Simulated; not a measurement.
# Ni3Pt2: a trial structure relaxed, part 2 of 2

Where does this trial cell of Ni3Pt2 go when cell and atoms are let free?

DFT PBE, scalar-relativistic, plane waves, PAW.

## (4) Full relaxation

The end of the coarse run is made exact in the group found at a tolerance of 0.06 Å and reduced to its primitive cell.

input.yaml

```yaml
crystal:
  lattice:
    - [4.1330090197, -1.8693953753, 0.0]
    - [4.1330090197, 1.8693953753, 0.0]
    - [-4.0894244234, 0.0, 4.1950127005]
  atoms:
    - { symbol: Ni, position: [0.0, 0.0, 0.0], spin: 0.82 }
    - { symbol: Ni, position: [0.1987025492, 0.1987025492, 0.5954624013], spin: 0.82 }
    - { symbol: Ni, position: [0.8012974508, 0.8012974508, 0.4045375987], spin: 0.82 }
    - { symbol: Pt, position: [0.5919149163, 0.5919149163, 0.7983802361], spin: 0.4 }
    - { symbol: Pt, position: [0.4080850837, 0.4080850837, 0.2016197639], spin: 0.4 }
basis:
  ecutwfc: 420
kpoints:
  mp_grid: { grid: [12, 12, 10] }
hamiltonian:
  xc: pbe
scf:
  occupations: { method: gaussian, width: 0.1 }
output:
  forces: true
  stress: true
  eigenvalues: true
  populations: true
magnetization:
  spin_polarized: true
relax:
  adjacent_minimum: "off"
  f_tol: 0.01
  max_steps: 80
  cell: { stress_tol: 0.05 }
```

Started as:

```console
dft run input.yaml --threads 4 --pin off --max-ram 8192MiB --backend cpu --events-out ev --progress --plain --runs-dir out
```

Log, cut to the lines that bear on the results:

```text
Warning: RAYON_NUM_THREADS=4 ignored (pool sized by the plan → 4); use --threads N
[...]
Pseudopotentials: kind: paw
Pseudopotential: Ni, paw, valence charge 18, recommended cutoff 420 eV (normal), Ni.paw
Pseudopotential: Pt, paw, valence charge 18, recommended cutoff 420 eV (normal), Pt.paw
Functional definition: PBE
[...]
Crystal: 5 atoms, lattice volume = 64.823 Å³
Basis set: ecut = 420 eV, 1261 PW (Γ), exchange–correlation on 64×64×80 points (8 copies of the dense FFT grid, shifted against one another)
Bands: 56, of which v1, the nominal top of the filled ones, is band 45 counted from 1 (44 counted from 0)
Symmetry: 4 space group operations
Space group: C2/m (ITA 12), of the structure as read, at distance tolerance 4.0e-5 Å
Magnetic group: BNS 12.58 (UNI 65), of the structure as read, at distance tolerance 4.0e-5 Å
k-points: 398 of 1440
[...]
Starting moments: Σ|m| = 3.26 μB on 5 of 5 sites
[...]
  cell:  # Å, volume = 64.8521 Å³
    - [4.125068933552399, -1.871171033533353, 0.005491790094629269]
    - [4.125068933552399, 1.871171033533353, 0.005491790094629267]
    - [-4.075993891033201, -5.01279097199564e-19, 4.195543159143457]
  atoms:
    - { symbol: Ni, position: [7.737771353487341e-21, 7.73777135348736e-21, 1.0338010870444127e-20] }
    - { symbol: Ni, position: [0.19813128252949974, 0.19813128252949974, 0.594283332178829] }
    - { symbol: Ni, position: [0.8018687174705005, 0.8018687174705005, 0.405716667821171] }
    - { symbol: Pt, position: [0.5923482189985902, 0.5923482189985902, 0.7987983314340555] }
    - { symbol: Pt, position: [0.40765178100141014, 0.40765178100141014, 0.20120166856594446] }
--- Löwdin populations: 5 sites ---
  site symbol       q [e]    m [muB]
     0     Ni     17.6668     0.7294
     1     Ni     17.6704     0.7195
     2     Ni     17.6704     0.7195
     3     Pt     18.0234     0.3939
     4     Pt     18.0234     0.3939
  spilling = 0.010507 (of n_electrons = 90.000000)
```

Run time: 5 min. Hardware: 4 threads of Arm Neoverse V2, shared host; peak memory 2 GiB.

The steps of the relaxation:

```csv
step,E - E(step 1) (eV/cell),largest force component (eV/Å),pressure (GPa),volume (Å³)
1,0.0000,0.0203,0.08,64.82
2,-0.0002,0.0145,-0.02,64.85
3,-0.0003,0.0009,0.04,64.83
4,-0.0003,0.0015,-0.04,64.85
5,-0.0003,0.0015,-0.04,64.85
```

Step 1 is the start. Step 5 repeats the geometry before it on a plane-wave basis chosen anew for that cell, so its energy need not be comparable with the rows above.

Lengths and angles in the start's conventional setting:

|  | before | after | change |
| --- | --- | --- | --- |
| a (Å) | 8.266 | 8.250 | -0.2 % |
| b (Å) | 3.739 | 3.742 | +0.1 % |
| c (Å) | 5.858 | 5.849 | -0.2 % |
| β (°) | 134.27 | 134.10 | -0.1 % |
| volume (Å³/atom) | 12.96 | 12.97 | 0.0 % |
| shortest distance (Å) | 2.566 | 2.568 | +0.1 % |
| space group (0.01 Å) | C2/m | C2/m | same |

The run keeps the 4 symmetry operations of the start, so it could not have lowered the symmetry.

By site:

```csv
atom,moment in the atom's sphere (μB),Löwdin electrons
Ni1,0.75,17.67
Ni2,0.74,17.67
Ni3,0.74,17.67
Pt4,0.37,18.02
Pt5,0.37,18.02
```

The Löwdin counts miss 0.95 of the 90 electrons, which the atomic orbitals do not span, so they are no charges.

## (5) What came out

This closing draws on all 2 parts. Changes of volume or cell count from the first structure of part 1.

```
                              quantity                                                                       value
symmetry at the end (tolerance 0.05 Å)                                                   space group C2/m (No. 12)
                     conventional cell  a = 8.250 Å, b = 3.742 Å, c = 5.849 Å, α = 90.00°, β = 134.10°, γ = 90.00°
                                volume                                                               12.97 Å³/atom
              energy over the elements                                                               -0.07 eV/atom
                       gap on the mesh                                                                none (metal)
                          total moment                                                                2.84 μB/cell
```

In words: The space group C2/m (No. 12) is kept, and the volume per atom grows by 4.0 % from the first guess. It lies below the elements, which doesn't yet make it stable: competing phases were not computed in this session. No finished test with a distortion of lower symmetry is shown, so the end may be a saddle point. Spin-orbit coupling is left out for Pt. Other magnetic orders were not searched.
